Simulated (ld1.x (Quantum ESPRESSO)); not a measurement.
# Cm: an input that ld1.x accepts and what odd changes do to it

A potential is built and tested first. Its input is then changed in one place at a time, on purpose and often against sense, to learn how the program reacts.

Method: ld1.x (Quantum ESPRESSO) 7.5, LDA (PZ), scalar-relativistic.

12 further runs of the same task are left out: 9 that didn't finish, 3 set aside as unsound or not needed.

**1. Settings**

Typed settings, in words:

```json
{"element": "curium (Cm, Z = 96)", "type": "ultrasoft", "frozen core": "[Xe] 4f14 5d10", "valence charge": "18", "reference configuration": "5f7 6s2 6p6 6d1 7s2 7p0", "partial waves": "6s (bound): rcut 1.75, rcutus 2.05 bohr; 7s (bound): rcut 1.75, rcutus 2.05 bohr; 6p (bound): rcut 2.20, rcutus 2.50 bohr; 7p (bound, empty): rcut 2.20, rcutus 2.50 bohr; 6d (bound): rcut 2.25, rcutus 2.90 bohr; 6d channel at 5.05 Ry: rcut 2.25, rcutus 2.90 bohr; 5f (bound): rcut 1.45, rcutus 1.90 bohr; 5f channel at 4.45 Ry: rcut 1.45, rcutus 1.90 bohr", "local potential": "all-electron potential smoothed inside 2.85 bohr (lloc = -1)", "core correction": "not asked for", "augmentation charge": "PSQ, inside the norm-conserving radii"}
```

An earlier all-electron run gives the scale for the radii.

All-electron outer shells of the reference configuration (LDA (PZ), scalar-relativistic, ld1.x):

```json
{"shell": "5p", "level (eV)": "-247.42", "outermost node (bohr)": "0.38", "outermost maximum (bohr)": "0.65"}
{"shell": "5d", "level (eV)": "-121.03", "outermost node (bohr)": "0.40", "outermost maximum (bohr)": "0.73"}
{"shell": "6s", "level (eV)": "-56.28", "outermost node (bohr)": "0.71", "outermost maximum (bohr)": "1.23"}
{"shell": "6p", "level (eV)": "-26.10", "outermost node (bohr)": "0.82", "outermost maximum (bohr)": "1.49"}
{"shell": "5f", "level (eV)": "-6.92", "outermost node (bohr)": "0.40", "outermost maximum (bohr)": "0.91"}
{"shell": "7s", "level (eV)": "-4.71", "outermost node (bohr)": "1.60", "outermost maximum (bohr)": "3.23"}
{"shell": "6d", "level (eV)": "-2.18", "outermost node (bohr)": "0.98", "outermost maximum (bohr)": "2.25"}
{"shell": "7p", "level (eV)": "-1.18", "outermost node (bohr)": "2.06", "outermost maximum (bohr)": "4.76"}
```

**2. The unchanged input**

Contents of Cm.in:

```
 &input
   title='Cm', zed=96., rel=1, dft='PZ', iswitch=3,
   config='[Rn] 5f7 6d1 7s2 7p0',
   nld=4, rlderiv=3.15, eminld=-6.0, emaxld=5.0, deld=0.02
 /
 &inputp
   pseudotype=3, tm=.true., lloc=-1, rcloc=2.85,
   nlcc=.false.,
   which_augfun='PSQ', rmatch_augfun_nc=.true.,
   file_pseudopw='Cm.UPF', file_wfcaegen='ae.wfc', file_wfcncgen='nc.wfc', file_beta='beta', file_chi='chi', file_wfcusgen='us.wfc'
 /
8
6S  1  0   2.00   0.00  1.75  2.05  0.0
7S  2  0   2.00   0.00  1.75  2.05  0.0
6P  2  1   6.00   0.00  2.20  2.50  0.0
7P  3  1   0.00   0.00  2.20  2.50  0.0
6D  3  2   1.00   0.00  2.25  2.90  0.0
6D  3  2   0.00   5.05  2.25  2.90  0.0
5F  4  3   7.00   0.00  1.45  1.90  0.0
5F  4  3   0.00   4.45  1.45  1.90  0.0
 &test
   configts(1)='5f7 6s2 6p6 6d1 7s2 7p0'
 /
```

The run is started by

```bash
ld1.x < Cm.in > Cm.out
```

Output in Cm.out (without the banner and most projector matrices):

```text
     Program LD1 v.7.5
     --------------------------- All-electron run ----------------------------

     Cm
     scalar relativistic calculation

     atomic number is 96.00
     dft =PZ   lsd =0 sic =0 latt =0  beta=0.20 tr2=1.0E-14
     Exchange-correlation= PZ
                           (   1   1   0   0   0   0   0)
     mesh =1295 r(mesh) = 100.54967 a.u. xmin = -7.00 dx = 0.01250
     1 Ry =  13.60569312 eV, c = 137.03599908

     n l     nl                  e(Ry)          e(Ha)          e(eV)
     1 0     1S 1( 2.00)     -9473.3320     -4736.6660   -128891.2485
     2 0     2S 1( 2.00)     -1800.9682      -900.4841    -24503.4205
     2 1     2P 1( 6.00)     -1471.4568      -735.7284    -20020.1894
     3 0     3S 1( 2.00)      -461.1014      -230.5507     -6273.6037
     3 1     3P 1( 6.00)      -370.6581      -185.3291     -5043.0610
     4 0     4S 1( 2.00)      -120.5533       -60.2767     -1640.2112
     4 1     4P 1( 6.00)       -91.0864       -45.5432     -1239.2941
     3 2     3D 1(10.00)      -297.6779      -148.8389     -4050.1138
     5 0     5S 1( 2.00)       -27.5225       -13.7613      -374.4630
     5 1     5P 1( 6.00)       -18.1852        -9.0926      -247.4218
     4 2     4D 1(10.00)       -63.3572       -31.6786      -862.0185
     6 0     6S 1( 2.00)        -4.1362        -2.0681       -56.2756
     5 2     5D 1(10.00)        -8.8954        -4.4477      -121.0281
     4 3     4F 1(14.00)       -34.5929       -17.2965      -470.6605
     6 1     6P 1( 6.00)        -1.9182        -0.9591       -26.0987
     5 3     5F 1( 7.00)        -0.5085        -0.2542        -6.9180
     6 2     6D 1( 1.00)        -0.1603        -0.0801        -2.1803
     7 0     7S 1( 2.00)        -0.3462        -0.1731        -4.7106
     7 1     7P 1( 0.00)        -0.0870        -0.0435        -1.1835

     final scf error:  4.8E-15 reached in  37 iterations

     Etot =  -62420.767142 Ry,  -31210.383571 Ha, -849277.802242 eV

     Ekin =   74968.298155 Ry,   37484.149077 Ha, 1019995.658647 eV
     Encl = -159461.817523 Ry,  -79730.908761 Ha,-2169588.554048 eV
     Eh   =   23062.554227 Ry,   11531.277113 Ha,  313782.035438 eV
     Exc  =    -989.802001 Ry,    -494.901001 Ha,  -13466.942280 eV

     normalization and overlap integrals

     s(1S/1S) =  1.000000  <r> =   0.0128  <r2> =    0.0002  r(max) =   0.0075
     s(2S/2S) =  1.000000  <r> =   0.0537  <r2> =    0.0034  r(max) =   0.0450
     s(2P/2P) =  1.000000  <r> =   0.0507  <r2> =    0.0032  r(max) =   0.0392
     s(3S/3S) =  1.000000  <r> =   0.1386  <r2> =    0.0220  r(max) =   0.1285
     s(3P/3P) =  1.000000  <r> =   0.1439  <r2> =    0.0241  r(max) =   0.1318
     s(4S/4S) =  1.000000  <r> =   0.2988  <r2> =    0.1007  r(max) =   0.2860
     s(4P/4P) =  1.000000  <r> =   0.3240  <r2> =    0.1191  r(max) =   0.3082
     s(3D/3D) =  1.000000  <r> =   0.1312  <r2> =    0.0201  r(max) =   0.1079
     s(5S/5S) =  1.000000  <r> =   0.6123  <r2> =    0.4191  r(max) =   0.5831
     s(5P/5P) =  1.000000  <r> =   0.6921  <r2> =    0.5375  r(max) =   0.6526
     s(4D/4D) =  1.000000  <r> =   0.3353  <r2> =    0.1292  r(max) =   0.3082
     s(6S/6S) =  1.000000  <r> =   1.3421  <r2> =    2.0131  r(max) =   1.2345
     s(5D/5D) =  1.000000  <r> =   0.8044  <r2> =    0.7346  r(max) =   0.7303
     s(4F/4F) =  1.000000  <r> =   0.3276  <r2> =    0.1250  r(max) =   0.2653
     s(6P/6P) =  1.000000  <r> =   1.6829  <r2> =    3.1950  r(max) =   1.4891
     s(5F/5F) =  1.000000  <r> =   1.2318  <r2> =    1.8805  r(max) =   0.9145
     s(6D/6D) =  1.000000  <r> =   3.1701  <r2> =   12.2565  r(max) =   2.2494
     s(7S/7S) =  1.000000  <r> =   3.7907  <r2> =   16.2886  r(max) =   3.2322
     s(7P/7P) =  1.000000  <r> =   5.8255  <r2> =   39.0976  r(max) =   4.7619

     ------------------------ End of All-electron run ------------------------

     --------------------- Generating US pseudopotential ---------------------

      Generating local potential from pseudized AE potential:
      Matching radius rcloc =   2.8500

      Local pseudo, rcloc= 2.817 Estimated cut-off energy=     3.14 Ry
      Wfc-us  6S rcutus= 2.035  Estimated cut-off energy=    13.28 Ry
      Wfc-us  7S rcutus= 2.035  Estimated cut-off energy=    26.19 Ry
      Wfc-us  6P rcutus= 2.486  Estimated cut-off energy=    13.74 Ry
      Wfc-us  7P rcutus= 2.486  Estimated cut-off energy=    24.80 Ry
      Wfc-us  6D rcutus= 2.888  Estimated cut-off energy=    13.60 Ry
      Wfc-us  6D rcutus= 2.888  Estimated cut-off energy=    15.54 Ry
      Wfc-us  5F rcutus= 1.888  Estimated cut-off energy=    45.01 Ry
      Wfc-us  5F rcutus= 1.888  Estimated cut-off energy=    41.44 Ry

      Problem with multipole  4  1:  6  2 l3=  3      0.0000109

     Q pseudized with Bessel functions
     Expected ecutrho=     289.7994 due to l1=  2   l2=  3

     ------------------- End of pseudopotential generation -------------------

     [... the all-electron block is printed once more ...]


     Computing logarithmic derivative in   3.13278
     Computing logarithmic derivative in   3.13278
     Computing the partial wave expansion
     R is outside the sphere for l=    0 j= 0.00
     R is outside the sphere for l=    0 j= 0.00
     R is outside the sphere for l=    1 j= 0.00
     R is outside the sphere for l=    1 j= 0.00
     R is outside the sphere for l=    2 j= 0.00
     R is outside the sphere for l=    2 j= 0.00
     R is outside the sphere for l=    3 j= 0.00
     R is outside the sphere for l=    3 j= 0.00

     ---------------------- Testing the pseudopotential ----------------------

     Cm
     scalar relativistic calculation

     atomic number is 96.00   valence charge is 18.00
     dft =PZ   lsd =0 sic =0 latt =0  beta=0.20 tr2=1.0E-14
     mesh =1295 r(mesh) = 100.54967 xmin = -7.00 dx = 0.01250

     n l     nl             e AE (Ry)        e PS (Ry)    De AE-PS (Ry)
     4 3     5F   1( 7.00)       -0.50846       -0.50843       -0.00004
     1 0     6S   1( 2.00)       -4.13618       -4.13615       -0.00003
     2 1     6P   1( 6.00)       -1.91822       -1.91819       -0.00002
     3 2     6D   1( 1.00)       -0.16025       -0.16023       -0.00002
     2 0     7S   1( 2.00)       -0.34622       -0.34622       -0.00000
     3 1     7P   1( 0.00)       -0.08698       -0.08698       -0.00000

     eps = 1.0E-14  iter =  4

     Etot =  -62420.767142 Ry,  -31210.383571 Ha, -849277.802242 eV
     Etotps =  -192.888872 Ry,     -96.444436 Ha,   -2624.386798 eV

     Ekin =      51.319015 Ry,      25.659508 Ha,     698.230775 eV
     Encl =    -386.865227 Ry,    -193.432613 Ha,   -5263.569555 eV
     Ehrt =     174.796170 Ry,      87.398085 Ha,    2378.223050 eV
     Ecxc =     -19.607903 Ry,      -9.803951 Ha,    -266.779109 eV
     Epseu=     -12.530928 Ry,      -6.265464 Ha,    -170.491960 eV

     ---------------------- End of pseudopotential test ----------------------
```

It took 3.2 s on 1 thread, shared host. This counts the later configuration tests of the new file too.

All-electron and pseudo partial waves u(r) = r·R(r), from the program's wave files:

| r (bohr) | 5f AE | 5f PS | 7p AE | 7p PS |
| --- | --- | --- | --- | --- |
| 0.145 | -0.3780 | 0.0006 | 0.0205 | -0.0150 |
| 0.290 | -0.3891 | 0.0093 | -0.0653 | -0.0570 |
| 0.435 | 0.1352 | 0.0424 | 0.0671 | -0.1184 |
| 0.580 | 0.6087 | 0.1152 | 0.1121 | -0.1878 |
| 0.725 | 0.8733 | 0.2311 | 0.0499 | -0.2529 |
| 0.870 | 0.9662 | 0.3757 | -0.0459 | -0.3028 |
| 1.015 | 0.9552 | 0.5196 | -0.1263 | -0.3295 |
| 1.160 | 0.8917 | 0.6301 | -0.1745 | -0.3299 |
| 1.305 | 0.8063 | 0.6835 | -0.1903 | -0.3052 |
| 1.450 | 0.7159 | 0.6758 | -0.1799 | -0.2604 |
| 1.595 | 0.6289 | 0.6224 | -0.1508 | -0.2025 |
| 1.740 | 0.5492 | 0.5492 | -0.1096 | -0.1387 |
| 1.885 | 0.4780 | 0.4780 | -0.0614 | -0.0749 |
| 2.030 | 0.4156 | 0.4156 | -0.0101 | -0.0146 |
| 2.175 | 0.3612 | 0.3612 | 0.0417 | 0.0409 |
| 2.320 | 0.3141 | 0.3141 | 0.0922 | 0.0922 |
| 2.465 | 0.2734 | 0.2734 | 0.1402 | 0.1402 |
| 2.610 | 0.2383 | 0.2383 | 0.1850 | 0.1850 |
| 2.755 | 0.2080 | 0.2080 | 0.2262 | 0.2262 |
| 2.900 | 0.1819 | 0.1819 | 0.2636 | 0.2636 |
| 3.045 | 0.1593 | 0.1593 | 0.2973 | 0.2973 |
| 3.190 | 0.1398 | 0.1398 | 0.3272 | 0.3272 |
| 3.335 | 0.1228 | 0.1228 | 0.3535 | 0.3535 |
| 3.480 | 0.1080 | 0.1080 | 0.3763 | 0.3763 |
| 3.625 | 0.0952 | 0.0952 | 0.3959 | 0.3959 |
| 3.770 | 0.0840 | 0.0840 | 0.4125 | 0.4125 |

**3. Testing the new file in other configurations**

Contents of Cm.test.in:

```
 &input
   title='Cm', zed=96., rel=1, dft='PZ', iswitch=2,
   config='[Rn] 5f7 6d1 7s2 7p0'
 /
 &test
   file_pseudo='Cm.UPF', nconf=10,
   configts(1)='5f7 6s2 6p6 6d1 7s2 7p0',
   configts(2)='5f7 6s2 6p6 6d1 7s1 7p0',
   configts(3)='5f7 6s2 6p6 6d1 7s0 7p0',
   configts(4)='5f7 6s2 6p6 6d0 7s0 7p0',
   configts(5)='5f7 6s2 6p6 6d1 7s1.5 7p0',
   configts(6)='5f7 6s2 6p6 6d0 7s2 7p1',
   configts(7)='5f7 6s2 6p6 6d0 7s2 7p0',
   configts(8)='5f8 6s2 6p6 6d0 7s1 7p0',
   configts(9)='5f7 6s2 6p6 6d1 7s2 7p0', lsdts(9)=1,
   configts(10)='5f7 6s2 6p6 6d1 7s1 7p0', lsdts(10)=1
 /
```

The run is started by

```bash
ld1.x < Cm.test.in > Cm.test.out
```

Cm.test.out, the pseudopotential blocks, each with the warnings that came before it:

```text
     ---------------------- Testing the pseudopotential ----------------------

     Cm
     scalar relativistic calculation

     atomic number is 96.00   valence charge is 18.00
     dft =PZ   lsd =0 sic =0 latt =0  beta=0.20 tr2=1.0E-14
     mesh =1295 r(mesh) = 100.54967 xmin = -7.00 dx = 0.01250

     n l     nl             e AE (Ry)        e PS (Ry)    De AE-PS (Ry)
     4 3     5F   1( 7.00)       -0.50846       -0.50843       -0.00004
     1 0     6S   1( 2.00)       -4.13618       -4.13615       -0.00003
     2 1     6P   1( 6.00)       -1.91822       -1.91819       -0.00002
     3 2     6D   1( 1.00)       -0.16025       -0.16023       -0.00002
     2 0     7S   1( 2.00)       -0.34622       -0.34622       -0.00000
     3 1     7P   1( 0.00)       -0.08698       -0.08698       -0.00000

     eps = 9.9E-15  iter =  4

     Etot =  -62420.767142 Ry,  -31210.383571 Ha, -849277.802241 eV
     Etotps =  -192.888872 Ry,     -96.444436 Ha,   -2624.386798 eV

     Ekin =      51.319015 Ry,      25.659508 Ha,     698.230775 eV
     Encl =    -386.865227 Ry,    -193.432613 Ha,   -5263.569555 eV
     Ehrt =     174.796170 Ry,      87.398085 Ha,    2378.223050 eV
     Ecxc =     -19.607903 Ry,      -9.803951 Ha,    -266.779109 eV
     Epseu=     -12.530928 Ry,      -6.265464 Ha,    -170.491960 eV

     ---------------------- End of pseudopotential test ----------------------

     ---------------------- Testing the pseudopotential ----------------------

     Cm
     [...]
     n l     nl             e AE (Ry)        e PS (Ry)    De AE-PS (Ry)
     4 3     5F   1( 7.00)       -0.98611       -0.98186       -0.00424
     1 0     6S   1( 2.00)       -4.61539       -4.61636        0.00096
     2 1     6P   1( 6.00)       -2.39601       -2.39884        0.00283
     3 2     6D   1( 1.00)       -0.59509       -0.58788       -0.00721  !
     2 0     7S   1( 1.00)       -0.74886       -0.75004        0.00118
     3 1     7P   1( 0.00)       -0.41379       -0.41567        0.00189

     eps = 4.4E-15  iter = 20

     Etot =  -62420.224297 Ry,  -31210.112148 Ha, -849270.416449 eV
     Etotps =  -192.345050 Ry,     -96.172525 Ha,   -2616.987720 eV
     dEtot_ae =       0.542846 Ry
     dEtot_ps =       0.543822 Ry,   Delta E=      -0.000977 Ry

     [...]
     ---------------------- End of pseudopotential test ----------------------

     Warning: n=1, l=0 expected 0 nodes, found 1
     Warning: n=4, l=3 expected 0 nodes, found 1
     ---------------------- Testing the pseudopotential ----------------------

     Cm
     [...]
     n l     nl             e AE (Ry)        e PS (Ry)    De AE-PS (Ry)
     4 3     5F   1( 7.00)       -1.53557       -1.52609       -0.00947  !
     1 0     6S   1( 2.00)       -5.16750       -5.16736       -0.00015
     2 1     6P   1( 6.00)       -2.94372       -2.94713        0.00340
     3 2     6D   1( 1.00)       -1.08752       -1.07130       -0.01622  !
     2 0     7S   1( 0.00)       -1.18763       -1.18961        0.00198
     3 1     7P   1( 0.00)       -0.77589       -0.78117        0.00529  !

     eps = 7.2E-15  iter = 14

     Etot =  -62419.258037 Ry,  -31209.629018 Ha, -849257.269815 eV
     Etotps =  -191.376737 Ry,     -95.688368 Ha,   -2603.813149 eV
     dEtot_ae =       1.509105 Ry
     dEtot_ps =       1.512135 Ry,   Delta E=      -0.003030 Ry

     [...]
     ---------------------- End of pseudopotential test ----------------------
```

7 tests gave no usable energy difference (5f7 6s2 6p6 6d0 7s0 7p0; 5f7 6s2 6p6 6d1 7s1.5 7p0; 5f7 6s2 6p6 6d0 7s2 7p1; 5f7 6s2 6p6 6d0 7s2 7p0; others); the test run stopped with "negative rho".

Excitation and ionisation energies from 5f7 6s2 6p6 6d1 7s2 7p0, with the error of the potential. A star marks tests that logged a warning.

| valence configuration | charge | ΔE all-electron (eV) | error AE − PS (meV) |
| --- | --- | --- | --- |
| 5f7 6s2 6p6 6d1 7s1 7p0 | +1 | 7.386 | -13 |
| 5f7 6s2 6p6 6d1 7s0 7p0 * | +2 | 20.532 | -41 |

(Continued in part 2 of 2.)
